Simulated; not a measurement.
# Trajectory cell Al48O72 of corundum Al2O3, uniform strain +0.1 %

What structure does this heating schedule leave, and what gap remains? Levels: PBEsol, HSE06 and r²SCAN.

Method: density functional theory, PAW datasets, plane waves.

### 1 Starting point

120 atoms (48 Al, 72 O); a = 9.557 Å, b = 9.557 Å, c = 13.027 Å, α = 90.00°, β = 90.00°, γ = 120.00°. All atoms were shaken off their sites by about 0.02 Å along each axis.

Steps to follow: (2) PBEsol dynamics at the single k point (¼, ¼, ¼), on 1 × data-centre GPU with 4 threads; (3) HSE06 single point at the single k point (¼, ¼, ¼), on 1 × data-centre GPU with 4 threads; (4) r²SCAN single point at the single k point (¼, ¼, ¼), on 1 × data-centre GPU with 4 threads.

### 2 Molecular dynamics with a thermostat

The input, in.yaml:

```yaml
accuracy: low
crystal:
  lattice:
    - [9.557410, 0.000000, 0.000000]
    - [-4.778705, 8.276960, 0.000000]
    - [0.000000, 0.000000, 13.026590]
  atoms:
    - { symbol: Al, position: [0.335293, 0.167864, 0.183350] }
    - { symbol: Al, position: [0.333074, 0.668457, 0.186258] }
    - { symbol: Al, position: [0.834995, 0.170396, 0.184974] }
    - { symbol: Al, position: [0.834325, 0.667034, 0.184114] }
    - { symbol: Al, position: [0.168637, 0.333537, 0.019198] }
    - { symbol: Al, position: [0.167120, 0.830421, 0.019057] }
    - { symbol: Al, position: [0.668637, 0.332223, 0.017185] }
    - { symbol: Al, position: [0.668275, 0.831564, 0.020976] }
    - { symbol: Al, position: [0.169675, 0.335375, 0.313078] }
    - { symbol: Al, position: [0.172096, 0.834845, 0.311221] }
    - { symbol: Al, position: [0.668883, 0.334218, 0.314521] }
    - { symbol: Al, position: [0.666743, 0.833819, 0.317554] }
    - { symbol: Al, position: [0.164805, 0.333432, 0.517719] }
    - { symbol: Al, position: [0.164555, 0.832029, 0.519261] }
    - { symbol: Al, position: [0.669751, 0.334645, 0.518941] }
    - { symbol: Al, position: [0.668392, 0.838143, 0.518905] }
    - { symbol: Al, position: [0.997255, 0.997664, 0.351544] }
    - { symbol: Al, position: [0.998263, 0.496726, 0.353059] }
    - { symbol: Al, position: [0.496163, 0.001819, 0.352864] }
    - { symbol: Al, position: [0.501812, 0.502941, 0.353979] }
    - { symbol: Al, position: [0.000855, 0.003580, 0.148011] }
    - { symbol: Al, position: [0.002340, 0.502380, 0.147994] }
    - { symbol: Al, position: [0.499164, 0.001321, 0.148500] }
    - { symbol: Al, position: [0.500808, 0.502601, 0.148459] }
    - { symbol: Al, position: [0.995174, 0.997494, 0.647493] }
    - { symbol: Al, position: [0.996409, 0.499055, 0.646708] }
    - { symbol: Al, position: [0.500197, 0.001396, 0.645895] }
    - { symbol: Al, position: [0.500799, 0.499186, 0.647776] }
    - { symbol: Al, position: [0.000843, 0.002660, 0.850052] }
    - { symbol: Al, position: [0.000178, 0.500775, 0.852379] }
    - { symbol: Al, position: [0.501678, 0.002468, 0.849049] }
    - { symbol: Al, position: [0.500110, 0.496742, 0.848893] }
    - { symbol: Al, position: [0.329393, 0.164812, 0.682881] }
    - { symbol: Al, position: [0.334869, 0.662531, 0.684603] }
    - { symbol: Al, position: [0.830921, 0.167177, 0.687410] }
    - { symbol: Al, position: [0.830259, 0.663789, 0.684848] }
    - { symbol: Al, position: [0.331553, 0.168894, 0.481142] }
    - { symbol: Al, position: [0.331203, 0.665750, 0.480780] }
    - { symbol: Al, position: [0.833641, 0.166296, 0.479841] }
    - { symbol: Al, position: [0.833290, 0.667502, 0.479786] }
    - { symbol: Al, position: [0.329247, 0.162633, 0.983783] }
    - { symbol: Al, position: [0.333903, 0.672608, 0.981096] }
    - { symbol: Al, position: [0.836064, 0.166906, 0.980215] }
    - { symbol: Al, position: [0.832231, 0.666456, 0.982642] }
    - { symbol: Al, position: [0.169945, 0.334116, 0.810927] }
    - { symbol: Al, position: [0.166281, 0.832800, 0.812603] }
    - { symbol: Al, position: [0.663962, 0.332084, 0.814503] }
    - { symbol: Al, position: [0.665883, 0.831246, 0.812862] }
    - { symbol: O, position: [0.155443, 0.997946, 0.248824] }
    - { symbol: O, position: [0.153152, 0.497664, 0.249748] }
    - { symbol: O, position: [0.653177, 0.999674, 0.249742] }
    - { symbol: O, position: [0.652055, 0.501597, 0.248768] }
    - { symbol: O, position: [0.336404, 0.016272, 0.084970] }
    - { symbol: O, position: [0.333994, 0.514558, 0.083253] }
    - { symbol: O, position: [0.833996, 0.014672, 0.083171] }
    - { symbol: O, position: [0.835187, 0.514070, 0.084520] }
    - { symbol: O, position: [0.998965, 0.150997, 0.250817] }
    - { symbol: O, position: [0.004067, 0.656439, 0.252429] }
    - { symbol: O, position: [0.502475, 0.150524, 0.249986] }
    - { symbol: O, position: [0.501930, 0.651952, 0.250796] }
    - { symbol: O, position: [0.344825, 0.344933, 0.248957] }
    - { symbol: O, position: [0.345439, 0.846959, 0.248329] }
    - { symbol: O, position: [0.852421, 0.351944, 0.252932] }
    - { symbol: O, position: [0.845030, 0.846335, 0.248456] }
    - { symbol: O, position: [0.178284, 0.165546, 0.083606] }
    - { symbol: O, position: [0.185072, 0.669483, 0.083327] }
    - { symbol: O, position: [0.679978, 0.166064, 0.083311] }
    - { symbol: O, position: [0.680679, 0.663924, 0.082472] }
    - { symbol: O, position: [0.180854, 0.014844, 0.582224] }
    - { symbol: O, position: [0.185632, 0.513286, 0.583451] }
    - { symbol: O, position: [0.678958, 0.013750, 0.581142] }
    - { symbol: O, position: [0.683205, 0.515738, 0.582527] }
    - { symbol: O, position: [0.161639, 0.177562, 0.416606] }
    - { symbol: O, position: [0.166223, 0.679267, 0.417771] }
    - { symbol: O, position: [0.665743, 0.178645, 0.417696] }
    - { symbol: O, position: [0.667738, 0.682744, 0.418901] }
    - { symbol: O, position: [0.014206, 0.332811, 0.415905] }
    - { symbol: O, position: [0.012323, 0.834424, 0.415625] }
    - { symbol: O, position: [0.509967, 0.328280, 0.418062] }
    - { symbol: O, position: [0.512261, 0.833376, 0.417375] }
    - { symbol: O, position: [0.015409, 0.178418, 0.917606] }
    - { symbol: O, position: [0.011138, 0.678815, 0.919378] }
    - { symbol: O, position: [0.514993, 0.181605, 0.916729] }
    - { symbol: O, position: [0.516478, 0.681110, 0.916796] }
    - { symbol: O, position: [0.000382, 0.342681, 0.752317] }
    - { symbol: O, position: [0.003047, 0.847679, 0.751157] }
    - { symbol: O, position: [0.503013, 0.348283, 0.749510] }
    - { symbol: O, position: [0.501434, 0.849085, 0.748312] }
    - { symbol: O, position: [0.483243, 0.314794, 0.082968] }
    - { symbol: O, position: [0.483841, 0.818887, 0.082317] }
    - { symbol: O, position: [0.984083, 0.321255, 0.083577] }
    - { symbol: O, position: [0.987248, 0.820615, 0.083255] }
    - { symbol: O, position: [0.484311, 0.163864, 0.583021] }
    - { symbol: O, position: [0.482707, 0.665965, 0.582597] }
    - { symbol: O, position: [0.987261, 0.167136, 0.580294] }
    - { symbol: O, position: [0.988651, 0.665212, 0.585520] }
    - { symbol: O, position: [0.331490, 0.315733, 0.581624] }
    - { symbol: O, position: [0.335470, 0.821083, 0.582086] }
    - { symbol: O, position: [0.836846, 0.322619, 0.584622] }
    - { symbol: O, position: [0.830377, 0.817776, 0.581909] }
    - { symbol: O, position: [0.321196, 0.486561, 0.417740] }
    - { symbol: O, position: [0.322530, 0.983399, 0.414230] }
    - { symbol: O, position: [0.818106, 0.490385, 0.416615] }
    - { symbol: O, position: [0.818421, 0.980961, 0.417323] }
    - { symbol: O, position: [0.314291, 0.328384, 0.916577] }
    - { symbol: O, position: [0.320272, 0.835427, 0.917253] }
    - { symbol: O, position: [0.819968, 0.336592, 0.918675] }
    - { symbol: O, position: [0.819093, 0.834617, 0.915283] }
    - { symbol: O, position: [0.350833, 0.004696, 0.749927] }
    - { symbol: O, position: [0.350461, 0.501889, 0.752401] }
    - { symbol: O, position: [0.849398, 0.003091, 0.749390] }
    - { symbol: O, position: [0.850950, 0.498620, 0.749136] }
    - { symbol: O, position: [0.152762, 0.149040, 0.751430] }
    - { symbol: O, position: [0.151445, 0.648405, 0.750516] }
    - { symbol: O, position: [0.655170, 0.154199, 0.748300] }
    - { symbol: O, position: [0.652146, 0.651980, 0.750188] }
    - { symbol: O, position: [0.168502, 0.488525, 0.913309] }
    - { symbol: O, position: [0.166542, 0.988748, 0.918796] }
    - { symbol: O, position: [0.665402, 0.485804, 0.917912] }
    - { symbol: O, position: [0.666585, 0.986689, 0.916161] }
  symmetry: { detect: false }
kpoints:
  mp_grid: { grid: [1, 1, 1], shift: [0.25, 0.25, 0.25] }
hamiltonian:
  xc: pbesol
scf:
  occupations: { method: fermi_dirac, width: 0.1 }
md:
  ensemble: nvt_langevin
  timestep: 2.5
  n_steps: 240
  temperature: 300
  temperature_schedule: [{ n_steps: 120, end_temperature: 300 }, { n_steps: 120, end_temperature: 300 }]
  friction: 0.02
  initial_velocities: maxwell_boltzmann
  seed: 1
```

Command:

```
$ dft run in.yaml --threads 4 --pin off --max-ram 61750MiB --runs-dir r --events-out ev --progress --plain --backend cuda --devices 0, --max-vram 37GiB
```

What it wrote:

```text
Pseudopotentials: kind: paw
Functional definition: PBEsol
  exchange = pbesol_x
  correlation = pbesol_c
Crystal: 120 atoms, lattice volume = 1030.485 Å³
Basis set: ecut = 420 eV, 20143 PW (Γ), exchange–correlation on 128×128×180 points (8 copies of the dense FFT grid, shifted against one another)
Bands: 408, of which v1, the nominal top of the filled ones, is band 288 counted from 1 (287 counted from 0)
Symmetry: 1 space group operations
k-points: 1
Non-local potential: Al, projectors of the file, l = 0: 2, l = 1: 2, l = 2: 1
Non-local potential: O, projectors of the file, l = 0: 2, l = 1: 2, l = 2: 1
PAW form: soft (Blöchl's): semilocal exchange-correlation on the pseudo side does not see the compensation charge
PAW frozen core: Al, regenerated for the run's functional, and the local potential with it (the file was generated under x = pbe(κ = 0.804, μ = 0.2195149727645171), c = pbe(β = 0.06672455060314922))
PAW frozen core: O, regenerated for the run's functional, and the local potential with it (the file was generated under x = pbe(κ = 0.804, μ = 0.2195149727645171), c = pbe(β = 0.06672455060314922))
PAW one-centre angular grid: Al, 110 points (default); XC on 64 Gauss nodes
PAW one-centre angular grid: O, 110 points (default); XC on 64 Gauss nodes
Initial density: superposition of atomic densities (neutral atoms: chi_scale 0, normalization atom), corrected by the library's trained network
Initial wavefunctions: pseudopotential atomic-orbital guess
Functional: x = pbesol(κ = 0.804, μ = 0.12345679012345678), c = pbesol(β = 0.046)
SCF iter   1: F=—  HF=-65745.714269 eV  |F-HF|=—  |Δ(HF+E_count)|=         —  Δρ=1.61e-2  dr2=2.03e0  ethr=1.77e-3  ⟨swp⟩=6.0  Hψ=1839  notcnv=0  defer=68
preconditioner: auto → Resta (q_TF=auto, 2.476 Å⁻¹)  ε∞=3.6  [insulator: Δε(μ)=6.857 eV  Ē_g=17.209 eV  σ=0.100 eV  W_gap=1.00  n_scr=286 (ndim 8)  ℏωp=27.8 eV  f_vac=0.000  D(μ)=0.00/eV (n_scr^D=0)  ε∞_Penn≈3.6]
SCF iter   2: F=—  HF=-65745.085503 eV  |F-HF|=—  |Δ(HF+E_count)|=   6.29e-1  Δρ=2.10e-3  dr2=2.15e-2  ethr=3.53e-4  ⟨swp⟩=2.0  Hψ=657  notcnv=0  defer=116
[... 4 lines of SCF cycles left out ...]
SCF iter   7: F=—  HF=-65745.091784 eV  |F-HF|=—  |Δ(HF+E_count)|=   1.02e-6  Δρ=5.22e-6  dr2=2.49e-7  ethr=1.74e-11  ⟨swp⟩=4.0  Hψ=1204  notcnv=0
SCF iter   8: F=-65745.091784 eV  HF=-65745.091784 eV  |F-HF|=6.56e-8  |Δ(HF+E_count)|=   4.28e-8  Δρ=3.43e-6  dr2=8.99e-8  ethr=1.74e-11  ⟨swp⟩=4.0  Hψ=1159  notcnv=0
SCF 1 converged in 8 iterations: F = -65745.091784 eV  dr2 = 8.99e-8
md step     0: t =     0.00 fs  T =   297.5 K (target 300.0 K)  F+E_penalty+E_count = -65745.09178400 eV  E_kin = 4.614582 eV  (8 SCF iters)
[... from here on, the SCF cycles and remarks between the steps are left out, and one step in 5 is shown ...]
md step     1: t =     2.50 fs  T =   296.5 K (target 300.0 K)  F+E_penalty+E_count = -65744.95012436 eV  E_kin = 4.599139 eV  (8 SCF iters)
md step     4: t =    10.00 fs  T =   200.1 K (target 300.0 K)  F+E_penalty+E_count = -65743.00461773 eV  E_kin = 3.104554 eV  (7 SCF iters)
md step     9: t =    22.50 fs  T =   219.7 K (target 300.0 K)  F+E_penalty+E_count = -65742.24456671 eV  E_kin = 3.408206 eV  (7 SCF iters)
md step    14: t =    35.00 fs  T =   215.0 K (target 300.0 K)  F+E_penalty+E_count = -65742.23472087 eV  E_kin = 3.334319 eV  (7 SCF iters)
md step    19: t =    47.50 fs  T =   261.9 K (target 300.0 K)  F+E_penalty+E_count = -65742.91133617 eV  E_kin = 4.062834 eV  (7 SCF iters)
md step    24: t =    60.00 fs  T =   252.4 K (target 300.0 K)  F+E_penalty+E_count = -65742.45597047 eV  E_kin = 3.914467 eV  (7 SCF iters)
md step    29: t =    72.50 fs  T =   260.8 K (target 300.0 K)  F+E_penalty+E_count = -65741.96833150 eV  E_kin = 4.045260 eV  (7 SCF iters)
md step    34: t =    85.00 fs  T =   279.0 K (target 300.0 K)  F+E_penalty+E_count = -65742.08998829 eV  E_kin = 4.327501 eV  (6 SCF iters)
md step    39: t =    97.50 fs  T =   322.5 K (target 300.0 K)  F+E_penalty+E_count = -65742.80968848 eV  E_kin = 5.001991 eV  (7 SCF iters)
md step    44: t =   110.00 fs  T =   259.0 K (target 300.0 K)  F+E_penalty+E_count = -65741.90793303 eV  E_kin = 4.016886 eV  (7 SCF iters)
md step    49: t =   122.50 fs  T =   269.9 K (target 300.0 K)  F+E_penalty+E_count = -65742.07796995 eV  E_kin = 4.185704 eV  (7 SCF iters)
md step    54: t =   135.00 fs  T =   268.7 K (target 300.0 K)  F+E_penalty+E_count = -65742.01389872 eV  E_kin = 4.168439 eV  (7 SCF iters)
md step    59: t =   147.50 fs  T =   288.0 K (target 300.0 K)  F+E_penalty+E_count = -65741.79312221 eV  E_kin = 4.467168 eV  (7 SCF iters)
md step    64: t =   160.00 fs  T =   288.2 K (target 300.0 K)  F+E_penalty+E_count = -65741.77513699 eV  E_kin = 4.470128 eV  (7 SCF iters)
md step    69: t =   172.50 fs  T =   285.5 K (target 300.0 K)  F+E_penalty+E_count = -65742.14613963 eV  E_kin = 4.428198 eV  (7 SCF iters)
md step    74: t =   185.00 fs  T =   286.5 K (target 300.0 K)  F+E_penalty+E_count = -65741.86320451 eV  E_kin = 4.443746 eV  (6 SCF iters)
md step    79: t =   197.50 fs  T =   287.6 K (target 300.0 K)  F+E_penalty+E_count = -65741.74128187 eV  E_kin = 4.461762 eV  (6 SCF iters)
md step    84: t =   210.00 fs  T =   297.3 K (target 300.0 K)  F+E_penalty+E_count = -65741.35029306 eV  E_kin = 4.611317 eV  (7 SCF iters)
md step    89: t =   222.50 fs  T =   338.3 K (target 300.0 K)  F+E_penalty+E_count = -65741.30973938 eV  E_kin = 5.247766 eV  (7 SCF iters)
md step    94: t =   235.00 fs  T =   285.3 K (target 300.0 K)  F+E_penalty+E_count = -65741.04130913 eV  E_kin = 4.424816 eV  (7 SCF iters)
md step    99: t =   247.50 fs  T =   317.9 K (target 300.0 K)  F+E_penalty+E_count = -65741.70103416 eV  E_kin = 4.931215 eV  (7 SCF iters)
md step   104: t =   260.00 fs  T =   312.4 K (target 300.0 K)  F+E_penalty+E_count = -65741.81035737 eV  E_kin = 4.846313 eV  (7 SCF iters)
md step   109: t =   272.50 fs  T =   304.7 K (target 300.0 K)  F+E_penalty+E_count = -65741.65062449 eV  E_kin = 4.726097 eV  (7 SCF iters)
md step   114: t =   285.00 fs  T =   285.0 K (target 300.0 K)  F+E_penalty+E_count = -65742.13055874 eV  E_kin = 4.421289 eV  (7 SCF iters)
md step   119: t =   297.50 fs  T =   263.1 K (target 300.0 K)  F+E_penalty+E_count = -65741.74631308 eV  E_kin = 4.081349 eV  (7 SCF iters)
md step   124: t =   310.00 fs  T =   306.1 K (target 300.0 K)  F+E_penalty+E_count = -65741.98002007 eV  E_kin = 4.748659 eV  (6 SCF iters)
md step   129: t =   322.50 fs  T =   280.6 K (target 300.0 K)  F+E_penalty+E_count = -65741.91138696 eV  E_kin = 4.351946 eV  (6 SCF iters)
md step   134: t =   335.00 fs  T =   276.0 K (target 300.0 K)  F+E_penalty+E_count = -65741.69066933 eV  E_kin = 4.281583 eV  (7 SCF iters)
md step   139: t =   347.50 fs  T =   288.2 K (target 300.0 K)  F+E_penalty+E_count = -65741.82038677 eV  E_kin = 4.470718 eV  (7 SCF iters)
md step   144: t =   360.00 fs  T =   278.6 K (target 300.0 K)  F+E_penalty+E_count = -65741.35755650 eV  E_kin = 4.320988 eV  (6 SCF iters)
md step   149: t =   372.50 fs  T =   300.8 K (target 300.0 K)  F+E_penalty+E_count = -65741.50826025 eV  E_kin = 4.665379 eV  (6 SCF iters)
md step   154: t =   385.00 fs  T =   294.1 K (target 300.0 K)  F+E_penalty+E_count = -65741.09745155 eV  E_kin = 4.561485 eV  (7 SCF iters)
md step   159: t =   397.50 fs  T =   279.2 K (target 300.0 K)  F+E_penalty+E_count = -65741.33398604 eV  E_kin = 4.331231 eV  (7 SCF iters)
md step   164: t =   410.00 fs  T =   314.2 K (target 300.0 K)  F+E_penalty+E_count = -65741.89842148 eV  E_kin = 4.873252 eV  (7 SCF iters)
md step   169: t =   422.50 fs  T =   322.7 K (target 300.0 K)  F+E_penalty+E_count = -65741.88006214 eV  E_kin = 5.005261 eV  (7 SCF iters)
md step   174: t =   435.00 fs  T =   280.2 K (target 300.0 K)  F+E_penalty+E_count = -65741.44582550 eV  E_kin = 4.346742 eV  (6 SCF iters)
md step   179: t =   447.50 fs  T =   297.0 K (target 300.0 K)  F+E_penalty+E_count = -65741.88643391 eV  E_kin = 4.607234 eV  (7 SCF iters)
md step   184: t =   460.00 fs  T =   271.3 K (target 300.0 K)  F+E_penalty+E_count = -65741.68999196 eV  E_kin = 4.207746 eV  (7 SCF iters)
md step   189: t =   472.50 fs  T =   286.3 K (target 300.0 K)  F+E_penalty+E_count = -65742.11869135 eV  E_kin = 4.440350 eV  (7 SCF iters)
md step   194: t =   485.00 fs  T =   333.1 K (target 300.0 K)  F+E_penalty+E_count = -65742.31094992 eV  E_kin = 5.166845 eV  (7 SCF iters)
md step   199: t =   497.50 fs  T =   252.4 K (target 300.0 K)  F+E_penalty+E_count = -65741.28459346 eV  E_kin = 3.915475 eV  (7 SCF iters)
md step   204: t =   510.00 fs  T =   295.4 K (target 300.0 K)  F+E_penalty+E_count = -65741.73807005 eV  E_kin = 4.582552 eV  (7 SCF iters)
md step   209: t =   522.50 fs  T =   278.8 K (target 300.0 K)  F+E_penalty+E_count = -65741.75784131 eV  E_kin = 4.324691 eV  (7 SCF iters)
md step   214: t =   535.00 fs  T =   267.2 K (target 300.0 K)  F+E_penalty+E_count = -65741.80023097 eV  E_kin = 4.144915 eV  (6 SCF iters)
md step   219: t =   547.50 fs  T =   275.3 K (target 300.0 K)  F+E_penalty+E_count = -65742.08631117 eV  E_kin = 4.270173 eV  (7 SCF iters)
md step   224: t =   560.00 fs  T =   293.7 K (target 300.0 K)  F+E_penalty+E_count = -65742.19663390 eV  E_kin = 4.555653 eV  (7 SCF iters)
md step   229: t =   572.50 fs  T =   286.7 K (target 300.0 K)  F+E_penalty+E_count = -65741.51513186 eV  E_kin = 4.447299 eV  (7 SCF iters)
md step   234: t =   585.00 fs  T =   310.8 K (target 300.0 K)  F+E_penalty+E_count = -65741.56805569 eV  E_kin = 4.821062 eV  (7 SCF iters)
md step   239: t =   597.50 fs  T =   314.9 K (target 300.0 K)  F+E_penalty+E_count = -65741.53565423 eV  E_kin = 4.884805 eV  (7 SCF iters)
md step   240: t =   600.00 fs  T =   319.6 K (target 300.0 K)  F+E_penalty+E_count = -65741.38386703 eV  E_kin = 4.958023 eV  (7 SCF iters)
SCF converged after 7 iterations
Free energy (F): -65741.383867 eV
Harris-Foulkes:  -65741.383867 eV  (|F-HF|=1.42e-8)
Internal energy: -65741.383867 eV  (E = F + TS)
E sigma→0 (E₀):  -65741.383867 eV
Fermi energy:    11.044425 eV
--- Per-component energies (eV) ---
  E_band       = 681.062343
  E_kinetic    = 14137.539413
  E_local      = -23860.942252  (includes V_loc(G=0)·N_el)
  E_nonlocal   = 3920.536691
  E_hartree    = 8795.671733
  E_xc         = -7269.429292
  E_vxc        = -8310.311507  (∫ρ·V_xc dr)
  E_paw        = -32842.037915  (= ΣΔE_a)
  E_vpaw       = -2797.270260  (= ΣTr[D̂ρ^β])
  E_aug_tail   = 0.181585  (compensation charges beyond the density's cutoff)
  E_ewald      = -28626.363234
  E_core_change = 3.459403  (= ΣΔE_core)
  E_smearing   = -0.000000  (= −TS)
  E_closure    = -0.000000  (closes the sum)
  Σ components = -65741.383867   (vs F -65741.383867, Δ=0.00e0)
--- Forces (eV/Å), atoms counted from 1 ---
  atom   1  Al     0.16736789     1.32568026    -0.66035224
  atom   2  Al     0.00360064    -0.58277933     0.95152875
[... 26 atoms left out ...]
  atom  29  Al    -1.20760776    -0.56011693     1.36068911
[... 23 atoms left out ...]
  atom  53  O     -0.11129773    -1.78923762    -1.12086515
[... 8 atoms left out ...]
  atom  62  O      1.90136737    -0.00227566    -1.20270090
  atom  63  O     -0.93999265    -2.12825392    -1.01017287
[... 18 atoms left out ...]
  atom  82  O     -2.03160912    -0.40192115     0.43116483
[... 7 atoms left out ...]
  atom  90  O     -0.91468125     1.19582487     1.05178490
[... 3 atoms left out ...]
  atom  94  O      1.28644372    -0.36467101    -1.29182218
[... 2 atoms left out ...]
  atom  97  O      2.32290694     0.60572486     0.87922844
[... 23 atoms left out ...]
  max |Σ_I F_I| component: 2.47e-5 eV/Å
--- MD trajectory: 240 steps, t = 0.0 → 600.0 fs ---
  final state: T = 319.6 K   F+E_penalty+E_count = -65741.38386703 eV   E_kin = 4.958023 eV
```

Run time: 7.2 min. Hardware: 1 × data-centre GPU with 4 threads, shared host; peak host memory 1.3 GiB.

Temperature and potential energy along the run:

```tsv
step	time (fs)	T (K)	potential energy change (meV/atom)
0	0	298	0
15	38	226	23
30	75	256	26
45	112	254	27
60	150	306	27
75	188	281	28
90	225	308	33
105	262	308	28
120	300	269	28
135	338	288	26
150	375	286	32
165	412	332	26
180	450	301	26
195	488	321	24
210	525	269	29
225	562	296	25
240	600	320	31
```

How far the atoms ended from their starts, median: Al 0.09 Å, O 0.11 Å.

Pair distribution of the last frame, all pairs:

(r (Å), g(r)): (1.05, 0.00), (1.25, 0.00), (1.45, 0.00), (1.65, 0.00), (1.85, 3.53), (2.05, 1.33), (2.25, 0.00), (2.45, 0.36), (2.65, 1.85), (2.85, 1.89), (3.05, 0.15), (3.25, 1.38), (3.45, 1.44), (3.75, 0.76), (3.95, 0.64), (4.15, 0.56), (4.35, 1.55), (4.55, 0.79), (4.75, 1.55), (4.95, 0.53), (5.15, 1.40), (5.35, 1.13), (5.55, 0.83), (5.75, 1.02), (5.95, 0.98)

(Part 1 of 3 ends here.)
